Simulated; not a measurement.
# Sn: one candidate structure, part 2 of 3

Where does Sn go from the start given, samarium (9R) type (R-3m, No. 166)?

DFT PBE, scalar-relativistic, plane waves, PAW. The steps go on from the part before.

**3. A loose first relaxation**

The input, input.yaml:

```yaml
crystal:
  lattice:
    - [1.9469842632, 1.1240918884, 9.4096527754]
    - [-1.9469842632, 1.1240918884, 9.4096527754]
    - [0.0, -2.2481837769, 9.4096527754]
  atoms:
    - { symbol: Sn, position: [0.0, 0.0, 0.0] }
    - { symbol: Sn, position: [0.22222, 0.22222, 0.22222] }
    - { symbol: Sn, position: [0.77778, 0.77778, 0.77778] }
basis:
  ecutwfc: 420
kpoints:
  mp_grid: { grid: [6, 6, 6] }
hamiltonian:
  xc: pbe
scf:
  occupations: { method: gaussian, width: 0.1 }
  lower_state_search: "off"
output:
  forces: true
  stress: true
  eigenvalues: true
relax:
  adjacent_minimum: "off"
  f_tol: 0.04
  max_steps: 70
  cell: { stress_tol: 0.4 }
```

The program printed:

```text
Warning: RAYON_NUM_THREADS=1 ignored (pool sized by the plan → 1); use --threads N
basis.fft_grid_basis auto: the FFT boxes are laid along the combinations [[1, 0, -1], [0, 1, -1], [0, 0, 1]] of the cell's own vectors, 3.894, 3.894 and 9.674 Å long. The dense box has 27×27×72 points. Along the cell's own vectors, as sized, it would have 72×72×72, 7.11 times as many. Of the 12 symmetry operations that the crystal satisfies within crystal.symmetry.tolerance (time reversal apart; of a slab, those that keep its plane) the dense box along the cell's own vectors carries 12, and the one as laid loses 8 of those. basis.fft_grid_basis: typed keeps the cell's own vectors: state it where this run's energies or levels are differenced outside the engine with another run's, or held beside a run that keeps those vectors.
Engine: dft, x86_64-unknown-linux-gnu
Pseudopotentials: kind: paw
Pseudopotential: Sn, paw, valence charge 14, recommended cutoff 420 eV (normal), Sn.paw
Functional definition: PBE
  parameter kappa = 0.804
  parameter beta = 0.06672455060314922
  exchange = pbe_x(kappa = kappa, mu = beta*pi^2/3)
  correlation = pbe_c(beta = beta)
Crystal: 3 atoms, lattice volume = 123.563 Å³
Basis set: ecut = 420 eV, 2461 PW (Γ), FFT grids on a1−a3, a2−a3, a3, exchange–correlation on 54×54×144 points (8 copies of the dense FFT grid, shifted against one another)
Bands: 26, of which v1, the nominal top of the filled ones, is band 21 counted from 1 (20 counted from 0)
Symmetry: 12 space group operations
Space group: R-3m (ITA 166), of the structure as read, at distance tolerance 5.0e-5 Å
k-points: 32 of 216
Non-local potential: Sn, projectors of the file, l = 0: 2, l = 1: 2, l = 2: 2, l = 3: 2
PAW form: soft (Blöchl's): semilocal exchange-correlation on the pseudo side does not see the compensation charge
PAW one-centre angular grid: Sn, 590 points (default); XC on 64 Gauss nodes
Initial density: superposition of atomic densities (neutral atoms: chi_scale 0, normalization atom), corrected by the library's trained network
Initial wavefunctions: pseudopotential atomic-orbital guess
Functional: x = pbe(κ = 0.804, μ = 0.2195149727645171), c = pbe(β = 0.06672455060314922)
SCF iter   1: F=—  HF=-18071.041535 eV  |F-HF|=—  |Δ(HF+E_count)|=         —  Δρ=1.50e-3  dr2=9.76e-3  ethr=1.77e-3  ⟨swp⟩=6.1  Hψ=3586  notcnv=0
preconditioner: auto → Kerker (q_TF=auto, 2.279 Å⁻¹)  [metal: Δε(μ)=0.053 eV  Ē_g=5.790 eV  σ=0.100 eV  W_gap=0.29  n_scr=30 (ndim 8)  ℏωp=11.6 eV  f_vac=0.000  D(μ)=2.82/eV (n_scr^D=18)]
SCF iter   2: F=—  HF=-18071.039734 eV  |F-HF|=—  |Δ(HF+E_count)|=   1.80e-3  Δρ=1.16e-3  dr2=4.05e-3  ethr=2.32e-5  ⟨swp⟩=2.0  Hψ=1726  notcnv=0
SCF iter   3: F=—  HF=-18071.039896 eV  |F-HF|=—  |Δ(HF+E_count)|=   1.62e-4  Δρ=4.43e-4  dr2=9.59e-4  ethr=9.64e-6  ⟨swp⟩=1.2  Hψ=827  notcnv=0
SCF iter   4: F=—  HF=-18071.039835 eV  |F-HF|=—  |Δ(HF+E_count)|=   6.08e-5  Δρ=2.48e-4  dr2=7.97e-5  ethr=2.28e-6  ⟨swp⟩=2.0  Hψ=909  notcnv=0
SCF iter   5: F=—  HF=-18071.039829 eV  |F-HF|=—  |Δ(HF+E_count)|=   6.51e-6  Δρ=7.32e-5  dr2=7.42e-6  ethr=1.90e-7  ⟨swp⟩=2.0  Hψ=1479  notcnv=0
SCF iter   6: F=—  HF=-18071.039826 eV  |F-HF|=—  |Δ(HF+E_count)|=   2.25e-6  Δρ=3.09e-5  dr2=1.40e-6  ethr=1.77e-8  ⟨swp⟩=3.0  Hψ=1700  notcnv=0
SCF iter   7: F=-18071.039826 eV  HF=-18071.039826 eV  |F-HF|=1.40e-8  |Δ(HF+E_count)|=   3.87e-7  Δρ=4.69e-6  dr2=5.34e-8  ethr=2.38e-10  ⟨swp⟩=5.9  Hψ=4205  notcnv=0
SCF 1 converged in 7 iterations: F = -18071.039826 eV  dr2 = 5.34e-8
relax step   1: F+E_penalty+E_count = -18071.03982599 eV  Δ(F+E_penalty+E_count) = +0.000e0 eV  max|allowed force component| = 1.896e-1 eV/Å  Δτ_max = 0.0000 Å  P = -7.186 GPa  Ω = 123.563 Å³  (7 SCF iters, dr2 threshold 1.00e-7 eV, accepted)
Crystal: 3 atoms, lattice volume = 106.501 Å³
Basis set: ecut = 420 eV, 2099 PW (Γ), FFT grids on a1−a3, a2−a3, a3, exchange–correlation on 54×54×144 points (8 copies of the dense FFT grid, shifted against one another)
Initial density: handed on by an earlier stage of this run
Initial wavefunctions: those handed on with the density
iter 1 solved again at ethr=1.66e-5 eV; its pass at ethr=3.10e-3 eV (dr2=6.97e-3 eV) is discarded
SCF iter   1: F=—  HF=-18071.779077 eV  |F-HF|=—  |Δ(HF+E_count)|=         —  Δρ=1.02e-3  dr2=7.05e-3  ethr=1.66e-5  ⟨swp⟩=2.3  Hψ=5447  notcnv=0
preconditioner: auto → Kerker (q_TF=auto, 2.336 Å⁻¹)  [metal: Δε(μ)=0.118 eV  Ē_g=18.718 eV  σ=0.100 eV  W_gap=0.49  n_scr=30 (ndim 8)  ℏωp=23.3 eV  f_vac=0.000  D(μ)=2.61/eV (n_scr^D=18)]
SCF iter   2: F=—  HF=-18071.778717 eV  |F-HF|=—  |Δ(HF+E_count)|=   3.60e-4  Δρ=6.73e-4  dr2=2.83e-3  ethr=1.66e-5  ⟨swp⟩=1.0  Hψ=832  notcnv=0
SCF iter   3: F=—  HF=-18071.778544 eV  |F-HF|=—  |Δ(HF+E_count)|=   1.72e-4  Δρ=1.63e-4  dr2=8.65e-5  ethr=6.73e-6  ⟨swp⟩=1.4  Hψ=856  notcnv=0
SCF iter   4: F=—  HF=-18071.778544 eV  |F-HF|=—  |Δ(HF+E_count)|=   3.55e-8  Δρ=6.54e-5  dr2=1.14e-5  ethr=2.06e-7  ⟨swp⟩=1.8  Hψ=981  notcnv=0
SCF iter   5: F=—  HF=-18071.778545 eV  |F-HF|=—  |Δ(HF+E_count)|=   4.90e-7  Δρ=1.46e-5  dr2=6.19e-7  ethr=2.72e-8  ⟨swp⟩=2.0  Hψ=985  notcnv=0
SCF iter   6: F=-18071.778545 eV  HF=-18071.778545 eV  |F-HF|=5.15e-8  |Δ(HF+E_count)|=   7.43e-8  Δρ=6.74e-6  dr2=7.58e-8  ethr=7.14e-10  ⟨swp⟩=6.5  Hψ=3728  notcnv=0
SCF 2 converged in 6 iterations: F = -18071.778545 eV  dr2 = 7.58e-8
relax step   2: F+E_penalty+E_count = -18071.77854482 eV  Δ(F+E_penalty+E_count) = -7.387e-1 eV  max|allowed force component| = 2.038e-1 eV/Å  Δτ_max = 0.0351 Å  P = -6.079 GPa  Ω = 106.501 Å³  energy of the carried Pulay correction = +1.774e-3 eV  (6 SCF iters, dr2 threshold 3.00e-7 eV, accepted)
Crystal: 3 atoms, lattice volume = 91.041 Å³
Basis set: ecut = 420 eV, 1769 PW (Γ), FFT grids on a1−a3, a2−a3, a3, exchange–correlation on 54×54×144 points (8 copies of the dense FFT grid, shifted against one another)
iter 1 solved again at ethr=5.72e-5 eV; its pass at ethr=3.10e-3 eV (dr2=2.40e-2 eV) is discarded
SCF iter   1: F=—  HF=-18072.250043 eV  |F-HF|=—  |Δ(HF+E_count)|=         —  Δρ=2.26e-3  dr2=2.45e-2  ethr=5.72e-5  ⟨swp⟩=1.2  Hψ=5367  notcnv=0
preconditioner: auto → Kerker (q_TF=auto, 2.398 Å⁻¹)  [metal: Δε(μ)=0.027 eV  Ē_g=19.095 eV  σ=0.100 eV  W_gap=0.15  n_scr=24 (ndim 8)  ℏωp=25.2 eV  f_vac=0.000  D(μ)=3.78/eV (n_scr^D=36)]
SCF iter   2: F=—  HF=-18072.248568 eV  |F-HF|=—  |Δ(HF+E_count)|=   1.47e-3  Δρ=1.48e-3  dr2=1.05e-2  ethr=5.72e-5  ⟨swp⟩=1.0  Hψ=832  notcnv=0
SCF iter   3: F=—  HF=-18072.247578 eV  |F-HF|=—  |Δ(HF+E_count)|=   9.91e-4  Δρ=2.61e-4  dr2=2.00e-4  ethr=2.51e-5  ⟨swp⟩=1.7  Hψ=869  notcnv=0
SCF iter   4: F=—  HF=-18072.247577 eV  |F-HF|=—  |Δ(HF+E_count)|=   3.39e-7  Δρ=1.07e-4  dr2=2.36e-5  ethr=4.77e-7  ⟨swp⟩=1.9  Hψ=901  notcnv=0
SCF iter   5: F=—  HF=-18072.247576 eV  |F-HF|=—  |Δ(HF+E_count)|=   1.34e-6  Δρ=2.64e-5  dr2=1.84e-6  ethr=5.63e-8  ⟨swp⟩=2.0  Hψ=985  notcnv=0
SCF iter   6: F=-18072.247576 eV  HF=-18072.247576 eV  |F-HF|=2.85e-8  |Δ(HF+E_count)|=   2.26e-7  Δρ=8.05e-6  dr2=8.84e-8  ethr=7.14e-10  ⟨swp⟩=7.1  Hψ=4003  notcnv=0
SCF 3 converged in 6 iterations: F = -18072.247576 eV  dr2 = 8.84e-8
relax step   3: F+E_penalty+E_count = -18072.24757577 eV  Δ(F+E_penalty+E_count) = -4.690e-1 eV  max|allowed force component| = 7.030e-2 eV/Å  Δτ_max = 0.0711 Å  P = -2.604 GPa  Ω = 91.041 Å³  energy of the carried Pulay correction = +3.847e-3 eV  (6 SCF iters, dr2 threshold 3.00e-7 eV, accepted)
Crystal: 3 atoms, lattice volume = 82.042 Å³
Basis set: ecut = 420 eV, 1605 PW (Γ), FFT grids on a1−a3, a2−a3, a3, exchange–correlation on 54×54×144 points (8 copies of the dense FFT grid, shifted against one another)
iter 1 solved again at ethr=1.64e-5 eV; its pass at ethr=3.10e-3 eV (dr2=6.87e-3 eV) is discarded
SCF iter   1: F=—  HF=-18072.289393 eV  |F-HF|=—  |Δ(HF+E_count)|=         —  Δρ=1.72e-3  dr2=7.23e-3  ethr=1.64e-5  ⟨swp⟩=2.4  Hψ=5414  notcnv=0
preconditioner: auto → Kerker (q_TF=auto, 2.440 Å⁻¹)  [metal: Δε(μ)=0.022 eV  Ē_g=19.428 eV  σ=0.100 eV  W_gap=0.12  n_scr=24 (ndim 8)  ℏωp=26.6 eV  f_vac=0.000  D(μ)=3.35/eV (n_scr^D=30)]
SCF iter   2: F=—  HF=-18072.288926 eV  |F-HF|=—  |Δ(HF+E_count)|=   4.67e-4  Δρ=1.14e-3  dr2=3.32e-3  ethr=1.64e-5  ⟨swp⟩=1.0  Hψ=832  notcnv=0
SCF iter   3: F=—  HF=-18072.288585 eV  |F-HF|=—  |Δ(HF+E_count)|=   3.41e-4  Δρ=2.18e-4  dr2=1.34e-4  ethr=7.90e-6  ⟨swp⟩=1.8  Hψ=875  notcnv=0
SCF iter   4: F=—  HF=-18072.288574 eV  |F-HF|=—  |Δ(HF+E_count)|=   1.05e-5  Δρ=9.57e-5  dr2=1.25e-5  ethr=3.20e-7  ⟨swp⟩=2.5  Hψ=1295  notcnv=0
SCF iter   5: F=—  HF=-18072.288574 eV  |F-HF|=—  |Δ(HF+E_count)|=   6.70e-8  Δρ=2.31e-5  dr2=9.66e-7  ethr=2.98e-8  ⟨swp⟩=1.8  Hψ=929  notcnv=0
SCF iter   6: F=-18072.288574 eV  HF=-18072.288574 eV  |F-HF|=2.52e-8  |Δ(HF+E_count)|=   2.07e-8  Δρ=6.77e-6  dr2=4.17e-8  ethr=7.14e-10  ⟨swp⟩=6.9  Hψ=3795  notcnv=0
SCF 4 converged in 6 iterations: F = -18072.288574 eV  dr2 = 4.17e-8
relax step   4: F+E_penalty+E_count = -18072.28857429 eV  Δ(F+E_penalty+E_count) = -4.100e-2 eV  max|allowed force component| = 9.777e-2 eV/Å  Δτ_max = 0.0285 Å  P = +1.757 GPa  Ω = 82.042 Å³  energy of the carried Pulay correction = +5.348e-3 eV  (6 SCF iters, dr2 threshold 3.00e-7 eV, accepted)
Crystal: 3 atoms, lattice volume = 85.135 Å³
Basis set: ecut = 420 eV, 1635 PW (Γ), FFT grids on a1−a3, a2−a3, a3, exchange–correlation on 54×54×144 points (8 copies of the dense FFT grid, shifted against one another)
iter 1 solved again at ethr=1.12e-5 eV; its pass at ethr=3.10e-3 eV (dr2=4.68e-3 eV) is discarded
SCF iter   1: F=—  HF=-18072.307833 eV  |F-HF|=—  |Δ(HF+E_count)|=         —  Δρ=1.01e-3  dr2=4.73e-3  ethr=1.12e-5  ⟨swp⟩=2.0  Hψ=4875  notcnv=0
preconditioner: auto → Kerker (q_TF=auto, 2.425 Å⁻¹)  [metal: Δε(μ)=0.022 eV  Ē_g=19.332 eV  σ=0.100 eV  W_gap=0.12  n_scr=24 (ndim 8)  ℏωp=26.1 eV  f_vac=0.000  D(μ)=4.15/eV (n_scr^D=42)]
SCF iter   2: F=—  HF=-18072.307578 eV  |F-HF|=—  |Δ(HF+E_count)|=   2.56e-4  Δρ=6.58e-4  dr2=2.07e-3  ethr=1.12e-5  ⟨swp⟩=1.0  Hψ=832  notcnv=0
SCF iter   3: F=—  HF=-18072.307380 eV  |F-HF|=—  |Δ(HF+E_count)|=   1.98e-4  Δρ=1.09e-4  dr2=3.28e-5  ethr=4.94e-6  ⟨swp⟩=1.7  Hψ=875  notcnv=0
SCF iter   4: F=—  HF=-18072.307380 eV  |F-HF|=—  |Δ(HF+E_count)|=   3.86e-7  Δρ=4.88e-5  dr2=3.81e-6  ethr=7.82e-8  ⟨swp⟩=1.9  Hψ=910  notcnv=0
SCF iter   5: F=-18072.307380 eV  HF=-18072.307380 eV  |F-HF|=1.01e-7  |Δ(HF+E_count)|=   1.73e-7  Δρ=1.22e-5  dr2=2.78e-7  ethr=7.14e-10  ⟨swp⟩=5.7  Hψ=4092  notcnv=0
SCF 5 converged in 5 iterations: F = -18072.307380 eV  dr2 = 2.78e-7
relax step   5: F+E_penalty+E_count = -18072.30737975 eV  Δ(F+E_penalty+E_count) = -1.881e-2 eV  max|allowed force component| = 1.482e-2 eV/Å  Δτ_max = 0.0293 Å  P = -0.174 GPa  Ω = 85.135 Å³  energy of the carried Pulay correction = +4.802e-3 eV  (5 SCF iters, dr2 threshold 3.00e-7 eV, accepted)
Crystal: 3 atoms, lattice volume = 84.889 Å³
iter 1 solved again at ethr=2.52e-6 eV; its pass at ethr=3.10e-3 eV (dr2=1.06e-3 eV) is discarded
SCF iter   1: F=—  HF=-18072.311183 eV  |F-HF|=—  |Δ(HF+E_count)|=         —  Δρ=4.62e-4  dr2=1.04e-3  ethr=2.52e-6  ⟨swp⟩=2.2  Hψ=4834  notcnv=0
preconditioner: auto → Kerker (q_TF=auto, 2.426 Å⁻¹)  [metal: Δε(μ)=0.035 eV  Ē_g=19.344 eV  σ=0.100 eV  W_gap=0.19  n_scr=24 (ndim 8)  ℏωp=26.1 eV  f_vac=0.000  D(μ)=4.61/eV (n_scr^D=44)]
SCF iter   2: F=—  HF=-18072.311100 eV  |F-HF|=—  |Δ(HF+E_count)|=   8.25e-5  Δρ=2.95e-4  dr2=4.05e-4  ethr=2.48e-6  ⟨swp⟩=1.1  Hψ=834  notcnv=0
SCF iter   3: F=—  HF=-18072.311050 eV  |F-HF|=—  |Δ(HF+E_count)|=   5.02e-5  Δρ=5.72e-5  dr2=5.33e-6  ethr=9.64e-7  ⟨swp⟩=1.6  Hψ=863  notcnv=0
SCF iter   4: F=—  HF=-18072.311052 eV  |F-HF|=—  |Δ(HF+E_count)|=   1.88e-6  Δρ=2.13e-5  dr2=5.90e-7  ethr=1.27e-8  ⟨swp⟩=2.2  Hψ=1169  notcnv=0
SCF iter   5: F=-18072.311052 eV  HF=-18072.311052 eV  |F-HF|=1.04e-8  |Δ(HF+E_count)|=   1.30e-8  Δρ=4.69e-6  dr2=3.55e-8  ethr=7.14e-10  ⟨swp⟩=6.5  Hψ=3405  notcnv=0
SCF 6 converged in 5 iterations: F = -18072.311052 eV  dr2 = 3.55e-8
relax step   6: F+E_penalty+E_count = -18072.31105200 eV  Δ(F+E_penalty+E_count) = -3.672e-3 eV  max|allowed force component| = 9.132e-3 eV/Å  Δτ_max = 0.0115 Å  P = -0.072 GPa  Ω = 84.889 Å³  energy of the carried Pulay correction = +4.844e-3 eV  (5 SCF iters, dr2 threshold 3.00e-7 eV, accepted)
Crystal: 3 atoms, lattice volume = 84.176 Å³
Basis set: ecut = 420 eV, 1621 PW (Γ), FFT grids on a1−a3, a2−a3, a3, exchange–correlation on 54×54×144 points (8 copies of the dense FFT grid, shifted against one another)
iter 1 solved again at ethr=4.88e-5 eV; its pass at ethr=3.10e-3 eV (dr2=2.05e-2 eV) is discarded
SCF iter   1: F=—  HF=-18072.348228 eV  |F-HF|=—  |Δ(HF+E_count)|=         —  Δρ=2.07e-3  dr2=2.06e-2  ethr=4.88e-5  ⟨swp⟩=1.3  Hψ=5365  notcnv=0
preconditioner: auto → Kerker (q_TF=auto, 2.430 Å⁻¹)  [metal: Δε(μ)=0.049 eV  Ē_g=19.351 eV  σ=0.100 eV  W_gap=0.27  n_scr=22 (ndim 8)  ℏωp=26.2 eV  f_vac=0.000  D(μ)=2.20/eV (n_scr^D=16)]
SCF iter   2: F=—  HF=-18072.346615 eV  |F-HF|=—  |Δ(HF+E_count)|=   1.61e-3  Δρ=1.36e-3  dr2=8.98e-3  ethr=4.88e-5  ⟨swp⟩=1.0  Hψ=832  notcnv=0
SCF iter   3: F=—  HF=-18072.345417 eV  |F-HF|=—  |Δ(HF+E_count)|=   1.20e-3  Δρ=2.35e-4  dr2=6.05e-5  ethr=2.14e-5  ⟨swp⟩=1.8  Hψ=883  notcnv=0
SCF iter   4: F=—  HF=-18072.345429 eV  |F-HF|=—  |Δ(HF+E_count)|=   1.22e-5  Δρ=9.64e-5  dr2=1.01e-5  ethr=1.44e-7  ⟨swp⟩=2.9  Hψ=1537  notcnv=0
SCF iter   5: F=—  HF=-18072.345430 eV  |F-HF|=—  |Δ(HF+E_count)|=   9.24e-7  Δρ=2.08e-5  dr2=1.12e-6  ethr=2.41e-8  ⟨swp⟩=2.0  Hψ=997  notcnv=0
SCF iter   6: F=-18072.345430 eV  HF=-18072.345430 eV  |F-HF|=3.07e-8  |Δ(HF+E_count)|=   1.01e-7  Δρ=6.48e-6  dr2=6.61e-8  ethr=7.14e-10  ⟨swp⟩=6.8  Hψ=3791  notcnv=0
SCF 7 converged in 6 iterations: F = -18072.345430 eV  dr2 = 6.61e-8
relax step   7: F+E_penalty+E_count = -18072.34542967 eV  Δ(F+E_penalty+E_count) = -3.438e-2 eV  max|allowed force component| = 1.447e-2 eV/Å  Δτ_max = 0.0475 Å  P = +0.100 GPa  Ω = 84.176 Å³  energy of the carried Pulay correction = +4.968e-3 eV  (6 SCF iters, dr2 threshold 3.00e-7 eV, accepted)
Basis set: ecut = 420 eV, 1621 PW (Γ), FFT grids on a1−a3, a2−a3, a3, exchange–correlation on 48×48×108 points (8 copies of the dense FFT grid, shifted against one another)
Initial wavefunctions: pseudopotential atomic-orbital guess (no wavefunctions were taken with the density)
iter 1 solved again at ethr=3.29e-7 eV; its pass at ethr=3.10e-3 eV (dr2=1.38e-4 eV) is discarded
SCF iter   1: F=—  HF=-18072.343046 eV  |F-HF|=—  |Δ(HF+E_count)|=         —  Δρ=1.76e-4  dr2=3.73e-6  ethr=3.29e-7  ⟨swp⟩=3.0  Hψ=5668  notcnv=0
preconditioner: auto → Kerker (q_TF=auto, 2.430 Å⁻¹)  [metal: Δε(μ)=0.034 eV  Ē_g=19.363 eV  σ=0.100 eV  W_gap=0.19  n_scr=22 (ndim 8)  ℏωp=26.2 eV  f_vac=0.000  D(μ)=2.50/eV (n_scr^D=22)]
SCF iter   2: F=—  HF=-18072.343053 eV  |F-HF|=—  |Δ(HF+E_count)|=   6.84e-6  Δρ=8.96e-5  dr2=9.60e-7  ethr=8.88e-9  ⟨swp⟩=2.0  Hψ=1496  notcnv=0
SCF iter   3: F=—  HF=-18072.343056 eV  |F-HF|=—  |Δ(HF+E_count)|=   3.32e-6  Δρ=1.94e-5  dr2=9.64e-8  ethr=2.29e-9  ⟨swp⟩=2.1  Hψ=1494  notcnv=0
SCF iter   4: F=—  HF=-18072.343056 eV  |F-HF|=—  |Δ(HF+E_count)|=   1.39e-7  Δρ=1.68e-6  dr2=2.68e-9  ethr=2.30e-10  ⟨swp⟩=3.0  Hψ=1516  notcnv=0
SCF iter   5: F=-18072.343056 eV  HF=-18072.343056 eV  |F-HF|=1.31e-10  |Δ(HF+E_count)|=  3.42e-10  Δρ=4.65e-7  dr2=4.08e-10  ethr=4.57e-12  ⟨swp⟩=5.6  Hψ=3027  notcnv=0
SCF 8 converged in 5 iterations: F = -18072.343056 eV  dr2 = 4.08e-10
relax step   8: F+E_penalty+E_count = -18072.34305645 eV  Δ(F+E_penalty+E_count) = +2.373e-3 eV  max|allowed force component| = 1.443e-2 eV/Å  Δτ_max = 0.0000 Å  P = +0.081 GPa  Ω = 84.176 Å³  stress off target by 1.10e-1 GPa  SCF on the basis re-selected at this cell (its energy is not comparable with the rows above)  (5 SCF iters)
basis re-selected at this cell: Δ(F+E_penalty+E_count) = +2.373e-3 eV, ΔP = -0.019 GPa vs the last step (what re-selecting the basis moved, of the pressure what is left beyond the Pulay correction that the steps carried, after the strain that the cell walked since its last selection, with what the two solves' SCF thresholds leave and, on support functions, any second-order correction that the steps lacked; it is no measure of the basis error at this ecutwfc). The dense FFT grid was sized anew with the basis: this SCF ran on 24×24×54 points, the steps before it on 27×27×72, so part of this shift can come from that change (see relax.cell in the input reference). This SCF's stress stands 1.10e-1 GPa from its target on what of the cell is left free (relax.cell.stress_tol is 4.00e-1 GPa) and its largest allowed force component is 1.44e-2 eV/Å (relax.f_tol is 4.00e-2 eV/Å): within both
SCF converged after 5 iterations
Free energy (F): -18072.343056 eV
Harris-Foulkes:  -18072.343056 eV  (|F-HF|=1.31e-10)
Internal energy: -18072.330541 eV  (E = F + TS)
E sigma→0 (E₀):  -18072.336799 eV
Entropy (-TS):   -0.012515 eV (-4.172 meV/atom)
Fermi energy:    10.419932 eV
--- Per-component energies (eV) ---
  E_band       = -261.259571
  E_kinetic    = 557.009475
  E_local      = -2553.238576  (includes V_loc(G=0)·N_el)
  E_nonlocal   = -98.207305
  E_hartree    = 1589.710794
  E_xc         = -1148.351420
  E_vxc        = -288.451715  (∫ρ·V_xc dr)
  E_paw        = -12403.983990  (= ΣΔE_a)
  E_vpaw       = -1057.793229  (= ΣTr[D̂ρ^β])
  E_aug_tail   = -0.000001  (compensation charges beyond the density's cutoff)
  E_ewald      = -4015.269518
  E_smearing   = -0.012515  (= −TS)
  E_closure    = -0.000000  (closes the sum)
  Σ components = -18072.343056   (vs F -18072.343056, Δ=0.00e0)
--- Forces (eV/Å), atoms counted from 1 ---
  atom   1  Sn     0.00000000     0.00000000     0.00000000
  atom   2  Sn     0.00000000    -0.00000000     0.01443336
  atom   3  Sn     0.00000000     0.00000000    -0.01443336
  max |Σ_I F_I| component: 6.57e-32 eV/Å
--- Stress (GPa, compression-positive) ---
        0.109945      -0.000000       0.000000
       -0.000000       0.109945       0.000000
        0.000000       0.000000       0.024114
  P = ⅓ Tr σ = 0.0813 GPa (0.813 kbar)
--- Band table (eV; the first three rows and the last of 32) ---
  k-point 0: bands = ["-11.1526", "-11.1526", "-11.1213", "-11.1213", "-11.1199", "-11.1039", "-11.1036", "-11.1036", "-11.0819", "-11.0736", "-11.0736", "-11.0104", "-11.0104", "-10.9856", "-10.9856", "-0.5033", "2.0633", "2.2673", "10.2405", "10.4135", "15.1195", "15.1195", "15.1769", "15.1769", "16.8452", "16.8452"]
  k-point 1: bands = ["-11.1622", "-11.1486", "-11.1352", "-11.1239", "-11.1015", "-11.1014", "-11.0968", "-11.0818", "-11.0714", "-11.0686", "-11.0566", "-11.0157", "-11.0057", "-10.9945", "-10.9841", "-0.0432", "2.3075", "2.9197", "9.9903", "10.9921", "11.8475", "12.9450", "13.7833", "14.2678", "14.8958", "16.6915"]
  k-point 2: bands = ["-11.1838", "-11.1576", "-11.1492", "-11.1280", "-11.1133", "-11.1057", "-11.0655", "-11.0551", "-11.0444", "-11.0370", "-11.0257", "-11.0051", "-10.9998", "-10.9914", "-10.9817", "1.3185", "3.3431", "4.3591", "7.6378", "8.7546", "10.7244", "11.5308", "12.5622", "12.9048", "13.1535", "14.9829"]
  k-point 31: bands = ["-11.1518", "-11.1518", "-11.1263", "-11.1185", "-11.1185", "-11.1060", "-11.1060", "-11.0915", "-11.0877", "-11.0602", "-11.0602", "-11.0409", "-11.0409", "-10.9697", "-10.9697", "0.0643", "0.2641", "4.8942", "6.3311", "14.6595", "14.6595", "15.7400", "15.9262", "16.1242", "16.1242", "16.3787"]
--- Relaxed structure (7 steps of the walk, 7 accepted, 1 SCFs on fresh bases) ---
  F+E_penalty+E_count = -18072.34305645 eV   max|allowed force component| = 1.443e-2 eV/Å   (the final SCF, on the basis selected at the relaxed cell)
  cell:  # Å, volume = 84.1755 Å³
    - [1.7744174527540388, 1.0244603939886445, 7.717625356375671]
    - [-1.7744174527540388, 1.0244603939886445, 7.717625356375671]
    - [2.6486140958239993e-33, -2.048920788018298, 7.717625356370227]
  atoms:
    - { symbol: Sn, position: [-2.048397082126211e-19, -2.048397082126213e-19, -2.0483970820245127e-19] }
    - { symbol: Sn, position: [0.22386000626242064, 0.22386000626242064, 0.2238600062624206] }
    - { symbol: Sn, position: [0.7761399937375792, 0.7761399937375792, 0.7761399937375792] }
```

Run time: 49 s. Hardware: 1 thread of an x86-64 CPU, shared host; peak memory 0.47 GiB.

The steps of the relaxation:

```
step  E - E(step 1) (eV/cell)  largest force component (eV/Å)  pressure (GPa)  volume (Å³)
   1                   0.0000                          0.1896           -7.19       123.56
   2                  -0.7387                          0.2038           -6.08       106.50
   3                  -1.2077                          0.0703           -2.60        91.04
   4                  -1.2487                          0.0978            1.76        82.04
   5                  -1.2676                          0.0148           -0.17        85.13
   6                  -1.2712                          0.0091           -0.07        84.89
   7                  -1.3056                          0.0145            0.10        84.18
   8                  -1.3032                          0.0144            0.08        84.18
```

Step 1 is the start. Step 8 repeats the geometry before it on a plane-wave basis chosen anew for that cell, so its energy need not be comparable with the rows above.

Lengths and angles in the start's conventional setting:

|  | before | after | change |
| --- | --- | --- | --- |
| a (Å) | 3.894 | 3.549 | -8.9 % |
| b (Å) | 3.894 | 3.549 | -8.9 % |
| c (Å) | 28.229 | 23.153 | -18.0 % |
| volume (Å³/atom) | 41.19 | 28.06 | -31.9 % |
| shortest distance (Å) | 3.859 | 3.259 | -15.5 % |
| space group (0.01 Å) | R-3m | R-3m | same |

Forces and stress were held to the start's 12 operations: a distortion of lower symmetry was not tested.

(Part 2 of 3 ends here.)
